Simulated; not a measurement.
# Pd3PtSe8: what a guessed cell relaxes into, part 3 of 4

The task: take a trial cell of Pd3PtSe8 to zero force and stress, then test the end with a random kick.

DFT PBE, scalar-relativistic, plane waves, PAW. The steps go on from the part before.

## Step 7: Kicked and relaxed without symmetry

Atoms are moved at random (σ = 0.05 Å a coordinate) and the cell is strained at random (σ = 1.5 % a component).

File input.yaml:

```yaml
crystal:
  lattice:
    - [5.7058792312, 0.1083471407, -0.0851570397]
    - [0.1066571667, 5.946321118, -0.0744040561]
    - [-0.1797979697, -0.1467968079, 8.8566659781]
  atoms:
    - { symbol: Pd, position: [0.0019186899, 0.0011338949, -0.0022881508] }
    - { symbol: Pd, position: [0.5003014934, 1.0021952489, 0.499332536] }
    - { symbol: Pd, position: [0.4958329923, 0.5230786274, 9.73185e-05] }
    - { symbol: Pt, position: [-0.0189337115, 0.4809771053, 0.5030832513] }
    - { symbol: Se, position: [0.1143583377, 0.8827673687, 0.5853464604] }
    - { symbol: Se, position: [0.3854214613, 0.1232571728, 0.088574716] }
    - { symbol: Se, position: [0.630822588, 0.6158757756, 0.4112442753] }
    - { symbol: Se, position: [0.8814815009, 0.383570131, 0.9240334451] }
    - { symbol: Se, position: [0.9002791578, 0.1078797148, 0.4163460797] }
    - { symbol: Se, position: [0.5989258459, 0.8604319495, 0.9142755243] }
    - { symbol: Se, position: [0.3830732759, 0.3944856993, 0.5765526872] }
    - { symbol: Se, position: [0.1265183684, 0.6243473118, 0.0834018569] }
basis:
  ecutwfc: 420
kpoints:
  mp_grid: { grid: [2, 2, 2] }
hamiltonian:
  xc: pbe
scf:
  occupations: { method: gaussian, width: 0.1 }
  lower_state_search: "off"
output:
  forces: true
  stress: true
  eigenvalues: true
relax:
  adjacent_minimum: "off"
  f_tol: 0.025
  max_steps: 60
  cell: { stress_tol: 0.25 }
```

Command:

```bash
$ dft run input.yaml --threads 4 --pin off --max-ram 8192MiB --backend cpu --events-out ev --progress --plain --runs-dir out
```

The program printed:

```text
Warning: RAYON_NUM_THREADS=4 ignored (pool sized by the plan → 4); use --threads N
Engine: dft, aarch64-unknown-linux-gnu
Pseudopotentials: kind: paw
Pseudopotential: Pd, paw, valence charge 18, recommended cutoff 420 eV (normal), Pd.paw
Pseudopotential: Pt, paw, valence charge 18, recommended cutoff 420 eV (normal), Pt.paw
Pseudopotential: Se, paw, valence charge 16, recommended cutoff 420 eV (normal), Se.paw
Functional definition: PBE
  parameter kappa = 0.804
  parameter beta = 0.06672455060314922
  exchange = pbe_x(kappa = kappa, mu = beta*pi^2/3)
  correlation = pbe_c(beta = beta)
Crystal: 12 atoms, lattice volume = 300.245 Å³
Basis set: ecut = 420 eV, 5869 PW (Γ), exchange–correlation on 80×80×120 points (8 copies of the dense FFT grid, shifted against one another)
Bands: 120, of which v1, the nominal top of the filled ones, is band 100 counted from 1 (99 counted from 0)
Symmetry: 1 space group operations
Space group: P1 (ITA 1), of the structure as read, at distance tolerance 6.7e-5 Å
k-points: 8
Non-local potential: Pd, projectors of the file, l = 0: 2, l = 1: 2, l = 2: 2, l = 3: 1
Non-local potential: Pt, projectors of the file, l = 0: 3, l = 1: 2, l = 2: 2, l = 3: 1
Non-local potential: Se, projectors of the file, l = 0: 2, l = 1: 2, l = 2: 3, l = 3: 1
PAW form: soft (Blöchl's): semilocal exchange-correlation on the pseudo side does not see the compensation charge
PAW one-centre angular grid: Pd, 590 points (default); XC on 64 Gauss nodes
PAW one-centre angular grid: Pt, 590 points (default); XC on 64 Gauss nodes
PAW one-centre angular grid: Se, 590 points (default); XC on 64 Gauss nodes
Initial density: superposition of atomic densities (neutral atoms: chi_scale 0, normalization atom), corrected by the library's trained network
Initial wavefunctions: pseudopotential atomic-orbital guess
Functional: x = pbe(κ = 0.804, μ = 0.2195149727645171), c = pbe(β = 0.06672455060314922)
SCF iter   1: F=—  HF=-77196.600514 eV  |F-HF|=—  |Δ(HF+E_count)|=         —  Δρ=5.06e-3  dr2=6.67e-2  ethr=1.77e-3  ⟨swp⟩=5.4  Hψ=3346  notcnv=0  defer=24
preconditioner: auto → Resta (q_TF=auto, 2.550 Å⁻¹)  ε∞=5.7  [insulator: Δε(μ)=0.881 eV  Ē_g=9.313 eV  σ=0.100 eV  W_gap=1.00  n_scr=90 (ndim 8)  ℏωp=20.1 eV  f_vac=0.159  D(μ)=0.00/eV (n_scr^D=0)  ε∞_Penn≈5.7]
SCF iter   2: F=—  HF=-77196.593098 eV  |F-HF|=—  |Δ(HF+E_count)|=   7.42e-3  Δρ=2.52e-3  dr2=1.64e-2  ethr=3.33e-5  ⟨swp⟩=2.0  Hψ=1450  notcnv=0  defer=26
SCF iter   3: F=—  HF=-77196.590975 eV  |F-HF|=—  |Δ(HF+E_count)|=   2.12e-3  Δρ=1.33e-3  dr2=4.92e-3  ethr=8.22e-6  ⟨swp⟩=2.0  Hψ=1574  notcnv=0  defer=26
SCF iter   4: F=—  HF=-77196.590518 eV  |F-HF|=—  |Δ(HF+E_count)|=   4.57e-4  Δρ=3.24e-4  dr2=3.89e-4  ethr=2.46e-6  ⟨swp⟩=2.0  Hψ=1208  notcnv=0  defer=26
SCF iter   5: F=—  HF=-77196.590575 eV  |F-HF|=—  |Δ(HF+E_count)|=   5.69e-5  Δρ=2.07e-4  dr2=1.60e-4  ethr=1.95e-7  ⟨swp⟩=2.0  Hψ=1608  notcnv=0  defer=26
SCF iter   6: F=—  HF=-77196.590589 eV  |F-HF|=—  |Δ(HF+E_count)|=   1.43e-5  Δρ=6.64e-5  dr2=1.81e-5  ethr=7.99e-8  ⟨swp⟩=2.0  Hψ=1605  notcnv=0  defer=26
SCF iter   7: F=—  HF=-77196.590373 eV  |F-HF|=—  |Δ(HF+E_count)|=   2.16e-4  Δρ=2.92e-5  dr2=3.54e-6  ethr=9.07e-9  ⟨swp⟩=2.0  Hψ=1400  notcnv=0  defer=26
SCF iter   8: F=—  HF=-77196.590376 eV  |F-HF|=—  |Δ(HF+E_count)|=   2.36e-6  Δρ=1.18e-5  dr2=5.93e-7  ethr=1.77e-9  ⟨swp⟩=2.0  Hψ=1184  notcnv=0  defer=26
SCF iter   9: F=—  HF=-77196.590376 eV  |F-HF|=—  |Δ(HF+E_count)|=   4.58e-7  Δρ=7.47e-6  dr2=2.34e-7  ethr=2.96e-10  ⟨swp⟩=2.0  Hψ=1592  notcnv=0  defer=26
SCF iter  10: F=-77196.590376 eV  HF=-77196.590376 eV  |F-HF|=1.69e-9  |Δ(HF+E_count)|=   3.40e-8  Δρ=3.21e-6  dr2=4.37e-8  ethr=5.00e-11  ⟨swp⟩=10.1  Hψ=4294  notcnv=0
SCF 1 converged in 10 iterations: F = -77196.590376 eV  dr2 = 4.37e-8
relax step   1: F+E_penalty+E_count = -77196.59037603 eV  Δ(F+E_penalty+E_count) = +0.000e0 eV  max|allowed force component| = 2.834e0 eV/Å  Δτ_max = 0.0000 Å  P = +2.492 GPa  Ω = 300.245 Å³  (10 SCF iters, dr2 threshold 1.00e-7 eV, accepted)
[... from here on, the SCF cycles and remarks between the steps are left out ...]
relax step   2: F+E_penalty+E_count = -77197.47625840 eV  Δ(F+E_penalty+E_count) = -8.859e-1 eV  max|allowed force component| = 6.189e-1 eV/Å  Δτ_max = 0.1977 Å  P = -0.111 GPa  Ω = 300.422 Å³  energy of the carried Pulay correction = -3.072e-5 eV  (10 SCF iters, dr2 threshold 1.20e-6 eV, accepted)
relax step   3: F+E_penalty+E_count = -77197.62618558 eV  Δ(F+E_penalty+E_count) = -1.499e-1 eV  max|allowed force component| = 1.290e-1 eV/Å  Δτ_max = 0.0843 Å  P = -0.569 GPa  Ω = 313.777 Å³  energy of the carried Pulay correction = -2.289e-3 eV  (9 SCF iters, dr2 threshold 1.20e-6 eV, accepted)
relax step   4: F+E_penalty+E_count = -77197.64976279 eV  Δ(F+E_penalty+E_count) = -2.358e-2 eV  max|allowed force component| = 9.380e-2 eV/Å  Δτ_max = 0.0287 Å  P = +0.011 GPa  Ω = 314.795 Å³  energy of the carried Pulay correction = -2.457e-3 eV  (8 SCF iters, dr2 threshold 1.20e-6 eV, accepted)
relax step   5: F+E_penalty+E_count = -77197.65378967 eV  Δ(F+E_penalty+E_count) = -4.027e-3 eV  max|allowed force component| = 5.942e-2 eV/Å  Δτ_max = 0.0178 Å  P = +0.076 GPa  Ω = 314.270 Å³  energy of the carried Pulay correction = -2.370e-3 eV  (7 SCF iters, dr2 threshold 5.50e-7 eV, accepted)
relax step   6: F+E_penalty+E_count = -77197.65509486 eV  Δ(F+E_penalty+E_count) = -1.305e-3 eV  max|allowed force component| = 1.690e-2 eV/Å  Δτ_max = 0.0142 Å  P = -0.005 GPa  Ω = 315.162 Å³  energy of the carried Pulay correction = -2.518e-3 eV  (8 SCF iters, dr2 threshold 2.21e-7 eV, accepted)
relax step   7: F+E_penalty+E_count = -77197.65962585 eV  Δ(F+E_penalty+E_count) = -4.531e-3 eV  max|allowed force component| = 1.744e-2 eV/Å  Δτ_max = 0.0000 Å  P = +0.028 GPa  Ω = 315.162 Å³  stress off target by 1.21e-1 GPa  SCF on the basis re-selected at this cell (its energy is not comparable with the rows above)  (8 SCF iters)
basis re-selected at this cell: Δ(F+E_penalty+E_count) = -4.531e-3 eV, ΔP = +0.033 GPa vs the last step (what re-selecting the basis moved, of the pressure what is left beyond the Pulay correction that the steps carried, after the strain that the cell walked since its last selection, with what the two solves' SCF thresholds leave and, on support functions, any second-order correction that the steps lacked; it is no measure of the basis error at this ecutwfc). The dense FFT grid was sized anew with the basis: this SCF ran on 40×40×72 points, the steps before it on 40×40×60, so part of this shift can come from that change (see relax.cell in the input reference). This SCF's stress stands 1.21e-1 GPa from its target on what of the cell is left free (relax.cell.stress_tol is 2.50e-1 GPa) and its largest allowed force component is 1.74e-2 eV/Å (relax.f_tol is 2.50e-2 eV/Å): within both
SCF converged after 8 iterations
Free energy (F): -77197.659626 eV
Harris-Foulkes:  -77197.659626 eV  (|F-HF|=1.18e-9)
Internal energy: -77197.659626 eV  (E = F + TS)
E sigma→0 (E₀):  -77197.659626 eV
Fermi energy:    8.387873 eV
--- Per-component energies (eV) ---
  E_band       = -4573.132776
  E_kinetic    = 3119.608545
  E_local      = -34010.952958  (includes V_loc(G=0)·N_el)
  E_nonlocal   = -3903.952787
  E_hartree    = 15739.620406
  E_xc         = -1596.331598
  E_vxc        = -1715.990596  (∫ρ·V_xc dr)
  E_paw        = -36003.648560  (= ΣΔE_a)
  E_vpaw       = 458.917028  (= ΣTr[D̂ρ^β])
  E_aug_tail   = -0.003844  (compensation charges beyond the density's cutoff)
  E_ewald      = -20541.998830
  E_smearing   = -0.000000  (= −TS)
  E_closure    = 0.000000  (closes the sum)
  Σ components = -77197.659626   (vs F -77197.659626, Δ=0.00e0)
--- Forces (eV/Å), atoms counted from 1 ---
  atom   1  Pd    -0.00496697     0.01100992     0.00459431
  atom   2  Pd     0.00376902    -0.00112341     0.00069967
  atom   3  Pd    -0.00160380     0.01615074    -0.00329795
  atom   4  Pt    -0.01221546    -0.00290016    -0.00994395
  atom   5  Se     0.00072116     0.00806908    -0.00403585
  atom   6  Se    -0.00758567    -0.01593923    -0.00309589
  atom   7  Se    -0.00687564    -0.00755349     0.01744440
  atom   8  Se     0.00355725    -0.00538936    -0.00014583
  atom   9  Se     0.00217224    -0.00381758     0.00318828
  atom  10  Se     0.00082310     0.00180349     0.00693998
  atom  11  Se     0.01204782     0.00580006    -0.00886522
  atom  12  Se     0.01015689    -0.00611027    -0.00348230
  max |Σ_I F_I| component: 3.39e-7 eV/Å
--- Stress (GPa, compression-positive) ---
        0.064099      -0.019350       0.031598
       -0.019350      -0.082340      -0.006868
        0.031598      -0.006868       0.102533
  P = ⅓ Tr σ = 0.0281 GPa (0.281 kbar)
--- Band table (eV; the first three rows and the last of 8) ---
  k-point 0: bands = ["-89.7658", "-76.1581", "-76.1428", "-76.1365", "-44.3035", "-44.2429", "-43.5036", "-42.1599", "-42.1424", "-42.1369", "-42.1154", "-42.0990", "-42.0923", "-41.4294", "-41.4143", "-41.4078", "-40.2651", "-40.2529", "-40.2141", "-40.2067", "-40.2036", "-40.1970", "-40.1922", "-40.1852", "-40.1627", "-40.1598", "-40.1505", "-40.1461", "-40.1451", "-40.1307", "-40.1071", "-40.0998", "-40.0949", "-40.0884", "-40.0873", "-40.0761", "-40.0592", "-40.0472", "-40.0441", "-40.0422", "-40.0363", "-40.0338", "-40.0321", "-40.0306", "-40.0298", "-40.0236", "-40.0213", "-40.0177", "-39.9337", "-39.9270", "-39.9269", "-39.9234", "-39.9219", "-39.9153", "-39.9151", "-39.9118", "-7.0036", "-6.7974", "-6.0576", "-5.9278", "-4.0849", "-3.8536", "-3.7094", "-3.5440", "1.9623", "2.2767", "2.9283", "3.0628", "3.2587", "3.2931", "3.4523", "3.6009", "3.7228", "3.8697", "3.9765", "4.0195", "4.5115", "4.7470", "4.8306", "5.1435", "5.3676", "5.4193", "5.4362", "5.4750", "5.5662", "5.6418", "5.7622", "5.8900", "5.9264", "5.9649", "5.9890", "6.0202", "6.5113", "6.6701", "6.8191", "6.8969", "7.0059", "7.2047", "7.3079", "7.7481", "9.4439", "9.6113", "9.6794", "9.7203", "9.8665", "9.9468", "10.3939", "10.9812", "12.0364", "12.3469", "12.6430", "12.7586", "13.0721", "13.3566", "13.4849", "15.0535", "15.1688", "16.0106", "16.0690", "16.1318"]
[... 3 lines left out ...]
--- Relaxed structure (6 steps of the walk, 6 accepted, 1 SCFs on fresh bases) ---
  F+E_penalty+E_count = -77197.65962585 eV   max|allowed force component| = 1.744e-2 eV/Å   (the final SCF, on the basis selected at the relaxed cell)
  cell:  # Å, volume = 315.1617 Å³
    - [5.566641401064692, 0.0018694351345579687, -0.04509101053495786]
    - [-0.006353399623460719, 5.873056896854828, -0.09530890944842665]
    - [-0.0984056613387344, -0.16432283824263824, 9.643436901345815]
  atoms:
    - { symbol: Pd, position: [0.0003011253537294535, 0.004831317668598006, -0.0004057564562844542] }
    - { symbol: Pd, position: [0.49979852929385377, 0.9950271791317302, 0.5001445627695355] }
    - { symbol: Pd, position: [0.49998630838652, 0.5047903279428947, -0.0001239168982117289] }
    - { symbol: Pt, position: [8.190239688930095e-6, 0.49505730593033853, 0.5003483244127129] }
    - { symbol: Se, position: [0.1030207892919014, 0.8807795828177305, 0.5860142207329924] }
    - { symbol: Se, position: [0.40226342107356533, 0.12722501971325323, 0.08522989686576568] }
    - { symbol: Se, position: [0.5998246241578366, 0.6079880533714382, 0.4148395591101353] }
    - { symbol: Se, position: [0.896664721659705, 0.38313549811377934, 0.9142379531869045] }
    - { symbol: Se, position: [0.8967100531793778, 0.10930664067758741, 0.41450729915210255] }
    - { symbol: Se, position: [0.598146739540914, 0.8827205104203449, 0.9143435032654075] }
    - { symbol: Se, position: [0.40015983300476293, 0.38210844802041427, 0.585382161003938] }
    - { symbol: Se, position: [0.103115664818146, 0.6270301161918905, 0.08548219275500261] }
```

Run time: 40 s. Hardware: 4 threads of Arm Neoverse V2, shared host; peak memory 1.1 GiB.

Step by step:

| step | energy from step 1 (eV/cell) | largest force component (eV/Å) | pressure (GPa) | volume (Å³) |
| --- | --- | --- | --- | --- |
| 1 | 0.0000 | 2.8337 | 2.49 | 300.24 |
| 2 | -0.8859 | 0.6189 | -0.11 | 300.42 |
| 3 | -1.0358 | 0.1290 | -0.57 | 313.78 |
| 4 | -1.0594 | 0.0938 | 0.01 | 314.80 |
| 5 | -1.0634 | 0.0594 | 0.08 | 314.27 |
| 6 | -1.0647 | 0.0169 | -0.01 | 315.16 |
| 7 | -1.0693 | 0.0174 | 0.03 | 315.16 |

Step 1 is the start. Step 7 repeats the geometry before it on a plane-wave basis chosen anew for that cell, so its energy need not be comparable with the rows above.

|  | before | after | change |
| --- | --- | --- | --- |
| a (Å) | 5.708 | 5.567 | -2.5 % |
| b (Å) | 5.948 | 5.874 | -1.2 % |
| c (Å) | 8.860 | 9.645 | +8.9 % |
| α (°) | 91.69 | 91.91 | +0.2 % |
| β (°) | 92.04 | 91.05 | -1.1 % |
| γ (°) | 87.87 | 90.04 | +2.5 % |
| volume (Å³/atom) | 25.02 | 26.26 | +5.0 % |
| shortest distance (Å) | 2.260 | 2.423 | +7.2 % |
| space group (0.01 Å) | P1 | P1 | same |

Against the unmoved cell on the same mesh the energy changed by -9.0 meV/atom and the volume by +3.0 %. At a tolerance of 0.1 Å, which suits this loose relaxation, its space group is P1. The end is relaxed again on a finer mesh, to see whether the gain is real.

## Step 8: The kicked end on a coarse mesh

The end of the kicked run is made exact in the group found at a tolerance of 0.05 Å and reduced to its primitive cell.

File input.yaml:

```yaml
crystal:
  lattice:
    - [5.5668243355, 0.0, 0.0]
    - [-0.00360892, 5.8738325175, 0.0]
    - [-0.1765689871, -0.3207777614, 9.6383860662]
  atoms:
    - { symbol: Pd, position: [0.0003011254, 0.0048313177, 0.9995942435] }
    - { symbol: Pd, position: [0.4997985293, 0.9950271791, 0.5001445628] }
    - { symbol: Pd, position: [0.4999863084, 0.5047903279, 0.9998760831] }
    - { symbol: Pt, position: [8.1902e-06, 0.4950573059, 0.5003483244] }
    - { symbol: Se, position: [0.1030207893, 0.8807795828, 0.5860142207] }
    - { symbol: Se, position: [0.4022634211, 0.1272250197, 0.0852298969] }
    - { symbol: Se, position: [0.5998246242, 0.6079880534, 0.4148395591] }
    - { symbol: Se, position: [0.8966647217, 0.3831354981, 0.9142379532] }
    - { symbol: Se, position: [0.8967100532, 0.1093066407, 0.4145072992] }
    - { symbol: Se, position: [0.5981467395, 0.8827205104, 0.9143435033] }
    - { symbol: Se, position: [0.400159833, 0.382108448, 0.585382161] }
    - { symbol: Se, position: [0.1031156648, 0.6270301162, 0.0854821928] }
basis:
  ecutwfc: 420
kpoints:
  mp_grid: { grid: [4, 4, 2] }
hamiltonian:
  xc: pbe
scf:
  occupations: { method: gaussian, width: 0.1 }
  lower_state_search: "off"
output:
  forces: true
  stress: true
  eigenvalues: true
```

Command:

```bash
$ dft run input.yaml --threads 4 --pin off --max-ram 8192MiB --backend cpu --events-out ev --progress --plain --runs-dir out
```

The program printed (excerpt; [...] marks lines left out):

```text
Warning: RAYON_NUM_THREADS=4 ignored (pool sized by the plan → 4); use --threads N
[...]
Pseudopotentials: kind: paw
Pseudopotential: Pd, paw, valence charge 18, recommended cutoff 420 eV (normal), Pd.paw
Pseudopotential: Pt, paw, valence charge 18, recommended cutoff 420 eV (normal), Pt.paw
Pseudopotential: Se, paw, valence charge 16, recommended cutoff 420 eV (normal), Se.paw
Functional definition: PBE
[...]
Crystal: 12 atoms, lattice volume = 315.162 Å³
[...]
  atom   5  Se     0.06085536    -0.04025134    -0.20613566
  atom   6  Se    -0.08084173    -0.03012105    -0.20331669
  atom   7  Se     0.15945644    -0.01583927     0.21251924
  atom   8  Se    -0.06866917     0.00514941     0.20912622
[...]
--- Stress (GPa, compression-positive) ---
        1.136947       0.028855      -0.065324
        0.028855       0.111441      -0.051492
       -0.065324      -0.051492      -0.740712
  P = ⅓ Tr σ = 0.1692 GPa (1.692 kbar)
--- Band table (eV; the first three rows and the last of 20) ---
[...]
```

It took 19 s on 4 threads of Arm Neoverse V2, shared host; peak memory 1.3 GiB.

The probe gives pressure 0.2 GPa, largest force 0.27 eV/Å, gap on this mesh 1.10 eV. The coarse relaxation is skipped.

[end of part 3 of 4]
